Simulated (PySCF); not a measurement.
# SmCl2+: ligand-field states, part 2 of 2

PySCF 2.14.0. Atoms count from 0. The steps go on from the part before.

## Step 5: Ligand-field states: state-averaged CASSCF (bond angle at 150°)

The job: settings as JSON, then the geometry in Å.

```
{"job": {"kind": "lf", "basis": {"metal": "x2c-TZVPall", "ligand": "x2c-SVPall"}, "nevpt": false, "roots": {"6": 21, "4": 128, "2": 130}, "reuse": true}, "charge": 1, "metal": "Sm", "open_shell": "f5"}
Sm     0.000000     0.000000     0.000000
Cl     0.628413     0.000000     2.345268
Cl     0.628413     0.000000    -2.345268
```

Method: state-averaged CASSCF of the metal f shell, state-interaction spin-orbit coupling.

The program printed:

```text
basis functions 140, electrons 95, active (5e, 7o)
start from the orbitals of the previous structure
stage 1: DIIS on the effective Fock matrix, level shift 0.30
cycle   1  E = -11343.9335142744  dE = -1.134e+04  max|g| = 5.147e+00
cycle   2  E = -11343.7902431741  dE =  1.433e-01  max|g| = 1.056e+00
cycle   3  E = -11344.0922608087  dE = -3.020e-01  max|g| = 8.947e-01
cycle   4  E = -11344.3326961376  dE = -2.404e-01  max|g| = 2.451e-01
cycle   5  E = -11344.4236830253  dE = -9.099e-02  max|g| = 1.959e-01
cycle   6  E = -11344.2407829732  dE =  1.829e-01  max|g| = 5.668e-01
cycle   7  E = -11343.6927563883  dE =  5.480e-01  max|g| = 1.201e+00
cycle   8  E = -11342.8211133467  dE =  8.716e-01  max|g| = 1.805e+00
cycle   9  E = -11340.1135335563  dE =  2.708e+00  max|g| = 2.999e+00
cycle  10  E = -11336.4075370220  dE =  3.706e+00  max|g| = 3.952e+00
cycle  11  E = -11332.7141190102  dE =  3.693e+00  max|g| = 5.513e+00
cycle  12  E = -11329.2888735358  dE =  3.425e+00  max|g| = 5.924e+00
cycle  13  E = -11326.9782453834  dE =  2.311e+00  max|g| = 6.634e+00
cycle  14  E = -11325.8637757877  dE =  1.114e+00  max|g| = 6.839e+00
cycle  15  E = -11325.2915106227  dE =  5.723e-01  max|g| = 6.711e+00
stage 2: quasi-Newton rotations from the point of smallest gradient
cycle  17  E = -11344.5074279635  dE = -8.374e-02  max|g| = 5.607e-02
cycle  18  E = -11344.5125274630  dE = -5.099e-03  max|g| = 2.713e-02
cycle  19  E = -11344.5129752521  dE = -4.478e-04  max|g| = 6.381e-03
cycle  20  E = -11344.5130090687  dE = -3.382e-05  max|g| = 2.161e-03
cycle  21  E = -11344.5130163644  dE = -7.296e-06  max|g| = 7.246e-04
cycle  22  E = -11344.5130169534  dE = -5.890e-07  max|g| = 1.723e-04
cycle  23  E = -11344.5130170269  dE = -7.351e-08  max|g| = 7.133e-05
cycle  24  E = -11344.5130170329  dE = -6.017e-09  max|g| = 1.512e-05
cycle  25  E = -11344.5130170334  dE = -5.130e-10  max|g| = 6.304e-06
converged average energy = -11344.5130170334

 mult deg   label        CASSCF/cm-1   NEVPT2/cm-1
   6   1   6B2                 0.0
   6   1   6A1                30.8
   6   1   6B1                54.4
   6   1   6A2                81.0
   6   1   6B1                92.1
   6   1   6B2               512.5
   6   1   6A1               512.7
   6   1   6B1              1355.9
   6   1   6A2              1355.9
   6   1   6B2              2314.7
   6   1   6A1              2314.7
   6   1   6B2              6766.5
   6   1   6A1              6766.6
   6   1   6A2              7438.1
   6   1   6B1              7438.6
   6   1   6B2              7723.0
   6   1   6A1              7805.9
   6   1   6B1              8038.8
   4   1   4B1             22094.4
   4   1   4A2             22094.4
   4   1   4A2             22164.2
   4   1   4B1             22164.7
   4   1   4A1             22176.8
   4   1   4B2             22177.3
   4   1   4A1             22206.7
   4   1   4B2             22211.8
   4   1   4A2             22225.1
   4   1   4B2             22225.7
   4   1   4A1             22225.7
   4   1   4B1             22264.6
   4   1   4A2             22269.7
   4   1   4B2             22340.7
   4   1   4A1             22340.7
   4   1   4B1             22357.5
   4   1   4A2             22357.5
   4   1   4B1             22524.1
   4   1   4A2             22524.1
   4   1   4A1             22604.6
   4   1   4B2             22624.5
   4   1   4B1             22670.5
   4   1   4A1             22702.2
   4   1   4B2             22704.9
   4   1   4A1             22730.8
   4   1   4B2             22733.0
   4   1   4B2             22811.0
   4   1   4A1             22811.0
   4   1   4B1             23057.5
   4   1   4A2             23057.5
   4   1   4A2             23225.8
   4   1   4B2             23259.7
   4   1   4A1             23261.0
   4   1   4B2             23379.3
   4   1   4B1             23385.7
   4   1   4A2             23385.7
   4   1   4B1             23400.3
   4   1   4A2             23413.1
   4   1   4A1             23451.4
   4   1   4B2             23528.4
   4   1   4B1             23565.9
   4   1   4A1             23571.3

spin-orbit levels / cm-1
      0.00  x2  6B1 0.23 6A1 0.22 6B2 0.19
    279.23  x2  6B2 0.16 6B1 0.16 6A2 0.15
    931.23  x2  6A2 0.15 6B1 0.14 6B2 0.14
   1122.31  x2  6A2 0.21 6A1 0.16 6B1 0.15
   1489.72  x2  6B1 0.18 6B2 0.13 6B1 0.12
   1986.59  x2  6B2 0.17 6A1 0.17 6A2 0.14
   2083.12  x2  6B2 0.16 6A1 0.16 6A2 0.12
   2389.34  x2  6A2 0.17 6A1 0.16 6B2 0.16
   2668.25  x2  6B2 0.18 6B1 0.18 6A2 0.18
   3064.75  x2  6B2 0.21 6A1 0.21 6B1 0.19
   3303.90  x2  6B2 0.15 6A1 0.15 6B2 0.13
   3354.08  x2  6B2 0.21 6A1 0.21 6A2 0.14
   3716.97  x2  6A2 0.21 6B1 0.17 6B1 0.17
   3928.78  x2  6B2 0.23 6A1 0.22 6A1 0.11
   4228.70  x2  6B1 0.27 6B1 0.15 6A2 0.14
   4514.71  x2  6B2 0.20 6A1 0.20 6B2 0.18
   4766.62  x2  6A2 0.19 6A1 0.18 6B2 0.18
   4993.53  x2  6B1 0.22 6A2 0.22 6B2 0.21
   5115.88  x2  6A1 0.24 6B2 0.20 6A2 0.20
   5263.91  x2  6B1 0.20 6B1 0.17 6A1 0.14
   5502.74  x2  6B1 0.16 6B2 0.14 6A2 0.13
   5781.13  x2  6B1 0.15 6A2 0.15 6B2 0.13
   6088.67  x2  6B2 0.20 6A1 0.20 6A2 0.15
   6457.91  x2  6A1 0.24 6B2 0.24 6B2 0.21
   6634.73  x2  6B1 0.37 6A1 0.32 6B2 0.15
   6664.59  x2  6B2 0.25 6B1 0.18 6A1 0.17
   6774.66  x2  6B1 0.18 6A2 0.18 6B2 0.15
   6877.24  x2  6A2 0.32 6B1 0.32 6A1 0.17
   7033.25  x2  6B2 0.19 6A1 0.19 6A2 0.13
   7435.63  x2  6B1 0.21 6A2 0.21 6B2 0.16
```

Run time: 16 s. Hardware: 1 thread of Arm Neoverse V1, shared host; peak memory 0.47 GiB.

Warnings kept with the result: spin Hamiltonian not valid, low-lying orbital states.

From this job:

| quantity | value |
| --- | --- |
| spin-orbit constant ζ | 1209 cm⁻¹ |

Powder susceptibility:

| T (K) | χT (cm³ K/mol) | μ(eff) |
| --- | --- | --- |
| 2 | 0.037 | 0.55 |
| 20 | 0.050 | 0.63 |
| 100 | 0.109 | 0.93 |
| 300 | 0.295 | 1.54 |

## Step 6: Ligand-field states: state-averaged CASSCF (bond angle at 135°)

The job, as its differences from that of step 5:

```diff
@@ -2,3 +2,3 @@
 Sm     0.000000     0.000000     0.000000
-Cl     0.628413     0.000000     2.345268
-Cl     0.628413     0.000000    -2.345268
+Cl     0.929155     0.000000     2.243180
+Cl     0.929155     0.000000    -2.243180
```

With the program's defaults for keys left out, this is: state-averaged CASSCF of the metal f shell, state-interaction spin-orbit coupling.

The program printed:

```text
basis functions 140, electrons 95, active (5e, 7o)
start from the orbitals of the previous structure
stage 1: DIIS on the effective Fock matrix, level shift 0.30
cycle   1  E = -11343.3809704817  dE = -1.134e+04  max|g| = 2.540e+00
cycle   2  E = -11343.9395920444  dE = -5.586e-01  max|g| = 8.142e-01
cycle   3  E = -11344.2722296148  dE = -3.326e-01  max|g| = 6.263e-01
cycle   4  E = -11344.2695115984  dE =  2.718e-03  max|g| = 4.480e-01
cycle   5  E = -11344.4625471140  dE = -1.930e-01  max|g| = 2.028e-01
cycle   6  E = -11344.4698217897  dE = -7.275e-03  max|g| = 1.512e-01
cycle   7  E = -11344.2625705302  dE =  2.073e-01  max|g| = 5.285e-01
cycle   8  E = -11342.4593984876  dE =  1.803e+00  max|g| = 2.236e+00
cycle   9  E = -11337.9266419533  dE =  4.533e+00  max|g| = 3.895e+00
cycle  10  E = -11332.0422292759  dE =  5.884e+00  max|g| = 5.598e+00
cycle  11  E = -11327.4703441547  dE =  4.572e+00  max|g| = 6.100e+00
cycle  12  E = -11324.9238568287  dE =  2.546e+00  max|g| = 5.787e+00
cycle  13  E = -11323.4960131871  dE =  1.428e+00  max|g| = 5.155e+00
cycle  14  E = -11322.8053684096  dE =  6.906e-01  max|g| = 4.935e+00
cycle  15  E = -11323.3475990425  dE = -5.422e-01  max|g| = 4.962e+00
stage 2: quasi-Newton rotations from the point of smallest gradient
cycle  17  E = -11344.5127391511  dE = -4.292e-02  max|g| = 8.314e-02
cycle  18  E = -11344.5172435865  dE = -4.504e-03  max|g| = 3.489e-02
cycle  19  E = -11344.5178769199  dE = -6.333e-04  max|g| = 3.795e-03
cycle  20  E = -11344.5179006162  dE = -2.370e-05  max|g| = 1.345e-03
cycle  21  E = -11344.5179041983  dE = -3.582e-06  max|g| = 4.252e-04
cycle  22  E = -11344.5179044330  dE = -2.347e-07  max|g| = 7.698e-05
cycle  23  E = -11344.5179044517  dE = -1.864e-08  max|g| = 4.316e-05
cycle  24  E = -11344.5179044542  dE = -2.563e-09  max|g| = 1.067e-05
cycle  25  E = -11344.5179044544  dE = -2.183e-10  max|g| = 2.857e-06
converged average energy = -11344.5179044544

 mult deg   label        CASSCF/cm-1   NEVPT2/cm-1
   6   1   6B2                 0.0
   6   1   6B1                 0.1
   6   1   6A1                27.1
   6   1   6A2               149.6
   6   1   6B1               172.4
   6   1   6A1               533.5
   6   1   6B2               534.3
   6   1   6A2              1133.0
   6   1   6B1              1133.2
   6   1   6B2              1924.1
   6   1   6A1              1924.1
   6   1   6B2              6756.9
   6   1   6A1              6757.4
   6   1   6A2              7302.9
   6   1   6B1              7303.9
   6   1   6B2              7512.2
   6   1   6A1              7673.1
   6   1   6B1              7766.4
   4   1   4A1             22135.3
   4   1   4B2             22145.3
   4   1   4A2             22145.5
   4   1   4B1             22148.3
   4   1   4A2             22150.0
   4   1   4B2             22189.2
   4   1   4A1             22189.2
   4   1   4B1             22196.7
   4   1   4A2             22196.7
   4   1   4B2             22206.7
   4   1   4A1             22206.7
   4   1   4A2             22349.6
   4   1   4B1             22349.8
   4   1   4B1             22372.0
   4   1   4B2             22372.4
   4   1   4A1             22372.4
   4   1   4A2             22375.6
   4   1   4A1             22482.6
   4   1   4B2             22509.7
   4   1   4B1             22538.9
   4   1   4A2             22538.9
   4   1   4A1             22606.1
   4   1   4B2             22612.4
   4   1   4B1             22618.4
   4   1   4A1             22662.2
   4   1   4B2             22672.8
   4   1   4A1             22744.3
   4   1   4B2             22745.4
   4   1   4B1             22922.4
   4   1   4A2             22923.1
   4   1   4B2             23082.9
   4   1   4A1             23094.2
   4   1   4B1             23127.0
   4   1   4A2             23127.0
   4   1   4B1             23189.6
   4   1   4A2             23208.4
   4   1   4A2             23251.8
   4   1   4B2             23260.3
   4   1   4B2             23374.4
   4   1   4A1             23391.9
   4   1   4B1             23396.6
   4   1   4A1             23480.8

spin-orbit levels / cm-1
      0.00  x2  6B1 0.26 6A1 0.24 6B2 0.17
    279.55  x2  6B2 0.17 6B1 0.15 6A2 0.15
    888.24  x2  6B1 0.14 6B2 0.14 6A1 0.13
   1141.93  x2  6A2 0.20 6A1 0.19 6B1 0.16
   1429.00  x2  6B1 0.20 6A2 0.14 6B1 0.14
   1888.51  x2  6B2 0.20 6A1 0.20 6B2 0.11
   1926.40  x2  6B2 0.16 6A1 0.16 6A2 0.12
   2392.99  x2  6A2 0.17 6A1 0.17 6B1 0.14
   2616.88  x2  6B1 0.17 6A2 0.17 6B2 0.16
   2896.23  x2  6B1 0.22 6B2 0.18 6A1 0.18
   3136.40  x2  6B2 0.18 6A1 0.18 6B2 0.13
   3261.18  x2  6B2 0.18 6A1 0.18 6A2 0.16
   3724.37  x2  6A2 0.20 6A1 0.18 6B1 0.16
   3907.28  x2  6B2 0.21 6A1 0.17 6A1 0.15
   4106.49  x2  6B1 0.29 6A2 0.15 6B1 0.15
   4357.02  x2  6B2 0.20 6B2 0.18 6A1 0.18
   4604.97  x2  6A1 0.20 6B2 0.20 6B1 0.18
   4829.24  x2  6A2 0.23 6B1 0.23 6B2 0.16
   5129.08  x2  6A1 0.27 6A2 0.19 6B2 0.17
   5274.86  x2  6B1 0.20 6B1 0.16 6A1 0.15
   5431.46  x2  6B1 0.19 6B2 0.17 6B2 0.14
   5658.44  x2  6B1 0.17 6A2 0.17 6B2 0.15
   5939.94  x2  6B2 0.18 6A1 0.18 6B1 0.17
   6257.16  x2  6A1 0.25 6B2 0.25 6B2 0.23
   6588.84  x2  6A2 0.29 6B1 0.29 6A1 0.20
   6619.37  x2  6B1 0.40 6A1 0.39 6B2 0.08
   6676.11  x2  6B2 0.28 6B1 0.19 6A2 0.18
   6797.43  x2  6B1 0.22 6A2 0.17 6B2 0.17
   7009.75  x2  6B2 0.20 6A1 0.19 6B1 0.16
   7307.67  x2  6B2 0.19 6B1 0.19 6A2 0.19
```

Wall time 17 s (1 thread of Arm Neoverse V1, shared host); peak memory 0.47 GiB.

Warnings kept with the result: spin Hamiltonian not valid, low-lying orbital states.

From this job:

| quantity | value |
| --- | --- |
| spin-orbit constant ζ | 1209 cm⁻¹ |

Powder susceptibility:

| T (K) | χT (cm³ K/mol) | μ(eff) |
| --- | --- | --- |
| 2 | 0.036 | 0.54 |
| 20 | 0.050 | 0.63 |
| 100 | 0.112 | 0.94 |
| 300 | 0.297 | 1.54 |

## Step 7: Ligand-field states: state-averaged CASSCF (bond angle at 120°)

The job, as its differences from that of step 6:

```diff
@@ -2,3 +2,3 @@
 Sm     0.000000     0.000000     0.000000
-Cl     0.929155     0.000000     2.243180
-Cl     0.929155     0.000000    -2.243180
+Cl     1.214000     0.000000     2.102710
+Cl     1.214000     0.000000    -2.102710
```

Level: state-averaged CASSCF of the metal f shell, state-interaction spin-orbit coupling.

The program printed:

```text
basis functions 140, electrons 95, active (5e, 7o)
start from the orbitals of the previous structure
stage 1: DIIS on the effective Fock matrix, level shift 0.30
cycle   1  E = -11343.3903217951  dE = -1.134e+04  max|g| = 1.698e+00
cycle   2  E = -11343.8008393217  dE = -4.105e-01  max|g| = 1.100e+00
cycle   3  E = -11344.1150056390  dE = -3.142e-01  max|g| = 8.707e-01
cycle   4  E = -11344.3266603178  dE = -2.117e-01  max|g| = 2.477e-01
cycle   5  E = -11344.4405789475  dE = -1.139e-01  max|g| = 1.682e-01
cycle   6  E = -11344.3361323875  dE =  1.044e-01  max|g| = 4.055e-01
cycle   7  E = -11344.0802141345  dE =  2.559e-01  max|g| = 7.699e-01
cycle   8  E = -11343.0130963148  dE =  1.067e+00  max|g| = 1.734e+00
cycle   9  E = -11340.7162003631  dE =  2.297e+00  max|g| = 2.958e+00
cycle  10  E = -11337.0682271850  dE =  3.648e+00  max|g| = 4.295e+00
cycle  11  E = -11333.2551179539  dE =  3.813e+00  max|g| = 5.271e+00
cycle  12  E = -11330.7956529051  dE =  2.459e+00  max|g| = 5.620e+00
cycle  13  E = -11328.6057507591  dE =  2.190e+00  max|g| = 6.008e+00
cycle  14  E = -11328.3678315203  dE =  2.379e-01  max|g| = 5.991e+00
cycle  15  E = -11328.5841220965  dE = -2.163e-01  max|g| = 4.147e+00
stage 2: quasi-Newton rotations from the point of smallest gradient
cycle  17  E = -11344.5123858813  dE = -7.181e-02  max|g| = 1.079e-01
cycle  18  E = -11344.5187383923  dE = -6.353e-03  max|g| = 4.153e-02
cycle  19  E = -11344.5203900345  dE = -1.652e-03  max|g| = 3.936e-03
cycle  20  E = -11344.5204307523  dE = -4.072e-05  max|g| = 1.897e-03
cycle  21  E = -11344.5204367056  dE = -5.953e-06  max|g| = 5.312e-04
cycle  22  E = -11344.5204371992  dE = -4.936e-07  max|g| = 1.332e-04
cycle  23  E = -11344.5204372457  dE = -4.642e-08  max|g| = 6.591e-05
cycle  24  E = -11344.5204372511  dE = -5.464e-09  max|g| = 1.485e-05
cycle  25  E = -11344.5204372516  dE = -4.693e-10  max|g| = 4.530e-06
converged average energy = -11344.5204372516

 mult deg   label        CASSCF/cm-1   NEVPT2/cm-1
   6   1   6B1                 0.0
   6   1   6A1                38.4
   6   1   6B2                55.2
   6   1   6A2               212.1
   6   1   6B1               271.3
   6   1   6A1               568.2
   6   1   6B2               577.7
   6   1   6A2               970.3
   6   1   6B1               972.1
   6   1   6B2              1549.7
   6   1   6A1              1549.7
   6   1   6B2              6788.0
   6   1   6A1              6790.1
   6   1   6B1              7206.5
   6   1   6A2              7212.0
   6   1   6B2              7329.7
   6   1   6B1              7544.9
   6   1   6A1              7563.7
   4   1   4A2             22100.6
   4   1   4A1             22101.4
   4   1   4B2             22110.5
   4   1   4B1             22138.7
   4   1   4A2             22147.0
   4   1   4B2             22161.7
   4   1   4A1             22161.7
   4   1   4B2             22225.0
   4   1   4A1             22229.4
   4   1   4B1             22305.0
   4   1   4A2             22305.0
   4   1   4B1             22363.9
   4   1   4A2             22364.0
   4   1   4A1             22407.2
   4   1   4B2             22433.0
   4   1   4A1             22467.2
   4   1   4B2             22467.3
   4   1   4B1             22470.7
   4   1   4A2             22476.8
   4   1   4A1             22550.7
   4   1   4B2             22560.1
   4   1   4B1             22572.2
   4   1   4A2             22578.7
   4   1   4B1             22580.1
   4   1   4A1             22631.5
   4   1   4B2             22645.7
   4   1   4A1             22698.2
   4   1   4B2             22703.7
   4   1   4B1             22797.3
   4   1   4A2             22807.1
   4   1   4B1             22885.1
   4   1   4A2             22885.3
   4   1   4B2             22891.6
   4   1   4A1             22944.7
   4   1   4B1             22975.8
   4   1   4A2             23091.8
   4   1   4B2             23097.4
   4   1   4A2             23235.3
   4   1   4A1             23265.1
   4   1   4B1             23265.7
   4   1   4B2             23314.0
   4   1   4A1             23510.7

spin-orbit levels / cm-1
      0.00  x2  6A1 0.28 6B1 0.28 6B2 0.15
    287.25  x2  6B2 0.19 6B1 0.16 6A2 0.15
    815.35  x2  6B2 0.13 6B1 0.13 6A1 0.12
   1134.20  x2  6A1 0.22 6A2 0.17 6B1 0.16
   1396.08  x2  6A2 0.15 6B1 0.15 6B1 0.15
   1694.97  x2  6B2 0.22 6A1 0.22 6B2 0.13
   1833.17  x2  6B2 0.15 6A1 0.14 6B1 0.14
   2369.95  x2  6A1 0.22 6A2 0.17 6B1 0.17
   2598.67  x2  6A2 0.15 6B1 0.15 6B2 0.11
   2758.70  x2  6B1 0.18 6B2 0.14 6A1 0.14
   2966.90  x2  6B2 0.20 6A1 0.20 6B2 0.13
   3133.63  x2  6A2 0.18 6B1 0.18 6A1 0.15
   3704.85  x2  6A1 0.25 6B1 0.19 6A2 0.18
   3908.15  x2  6A1 0.17 6B2 0.15 6A1 0.14
   4027.34  x2  6B1 0.22 6B1 0.17 6B1 0.16
   4208.50  x2  6B2 0.23 6B2 0.16 6A1 0.16
   4434.30  x2  6A1 0.22 6B2 0.22 6B1 0.18
   4638.54  x2  6A2 0.23 6B1 0.23 6B2 0.13
   5119.38  x2  6A1 0.31 6B1 0.24 6A2 0.17
   5289.41  x2  6A1 0.18 6B1 0.18 6B1 0.16
   5404.58  x2  6B2 0.19 6B2 0.18 6B1 0.15
   5558.67  x2  6B2 0.20 6B1 0.17 6A2 0.17
   5786.99  x2  6B1 0.20 6A2 0.18 6B2 0.15
   6050.91  x2  6A1 0.25 6B2 0.25 6B2 0.23
   6299.96  x2  6A2 0.26 6B1 0.26 6A1 0.23
   6604.29  x2  6A1 0.45 6B1 0.41 6B1 0.05
   6692.68  x2  6B2 0.29 6A2 0.26 6B1 0.17
   6821.73  x2  6B1 0.26 6B2 0.20 6A1 0.14
   6997.14  x2  6B2 0.21 6B1 0.19 6A1 0.18
   7218.01  x2  6B2 0.22 6A1 0.21 6B1 0.17
```

Run time: 17 s. Hardware: 1 thread of Arm Neoverse V1, shared host; peak memory 0.47 GiB.

Warnings kept with the result: spin Hamiltonian not valid, low-lying orbital states.

In short:

| quantity | value |
| --- | --- |
| spin-orbit constant ζ | 1209 cm⁻¹ |

Powder susceptibility:

| T (K) | χT (cm³ K/mol) | μ(eff) |
| --- | --- | --- |
| 2 | 0.033 | 0.51 |
| 20 | 0.048 | 0.62 |
| 100 | 0.115 | 0.96 |
| 300 | 0.300 | 1.55 |

## Step 8: The runs side by side

From the CASSCF states (cm⁻¹; the spread is that of the fitted one-electron ligand-field levels):

| step | setting | ground state | next state | orbital spread | ζ | μ(eff), 300 K |
| --- | --- | --- | --- | --- | --- | --- |
| 2 | as given | 6Deltau | 6Piu at 35 | 3360 | 1210 | 1.53 |
| 3 | bond angle at 170 | 6B1 | 6A2 at 0 | 3282 | 1210 | 1.53 |
| 4 | bond angle at 160 | 6B2 | 6A1 at 19 | 3064 | 1210 | 1.53 |
| 5 | bond angle at 150 | 6B2 | 6A1 at 31 | 2747 | 1209 | 1.54 |
| 6 | bond angle at 135 | 6B2 | 6B1 at 0 | 2187 | 1209 | 1.54 |
| 7 | bond angle at 120 | 6B1 | 6A1 at 38 | 1648 | 1209 | 1.55 |

## Step 9: What came out

The summary covers parts 1 to 2.

| quantity | value |
| --- | --- |
| spin-orbit constant ζ (step 2, state-averaged CASSCF) | 1210 cm⁻¹ |
| ground multiplicity, μ(eff) at 300 K (step 2, 2 donors at 2.43 Å) | 6, 1.53 μB |
| ground multiplicity, μ(eff) at 300 K (step 3, 2 donors at 2.43 Å) | 6, 1.53 μB |
| ground multiplicity, μ(eff) at 300 K (step 4, 2 donors at 2.43 Å) | 6, 1.53 μB |
| ground multiplicity, μ(eff) at 300 K (step 5, 2 donors at 2.43 Å) | 6, 1.54 μB |
| ground multiplicity, μ(eff) at 300 K (step 6, 2 donors at 2.43 Å) | 6, 1.54 μB |
| ground multiplicity, μ(eff) at 300 K (step 7, 2 donors at 2.43 Å) | 6, 1.55 μB |

In words: In step 2, χT goes from 0.04 at 2 K to 0.29 cm³ K/mol at 300 K, as higher levels fill or mix in. The spread of the ligand-field levels runs from 1648 cm⁻¹ (bond angle at 120) to 3360 cm⁻¹ (as given); μ(eff) at 300 K: 1.53 to 1.55 μB.
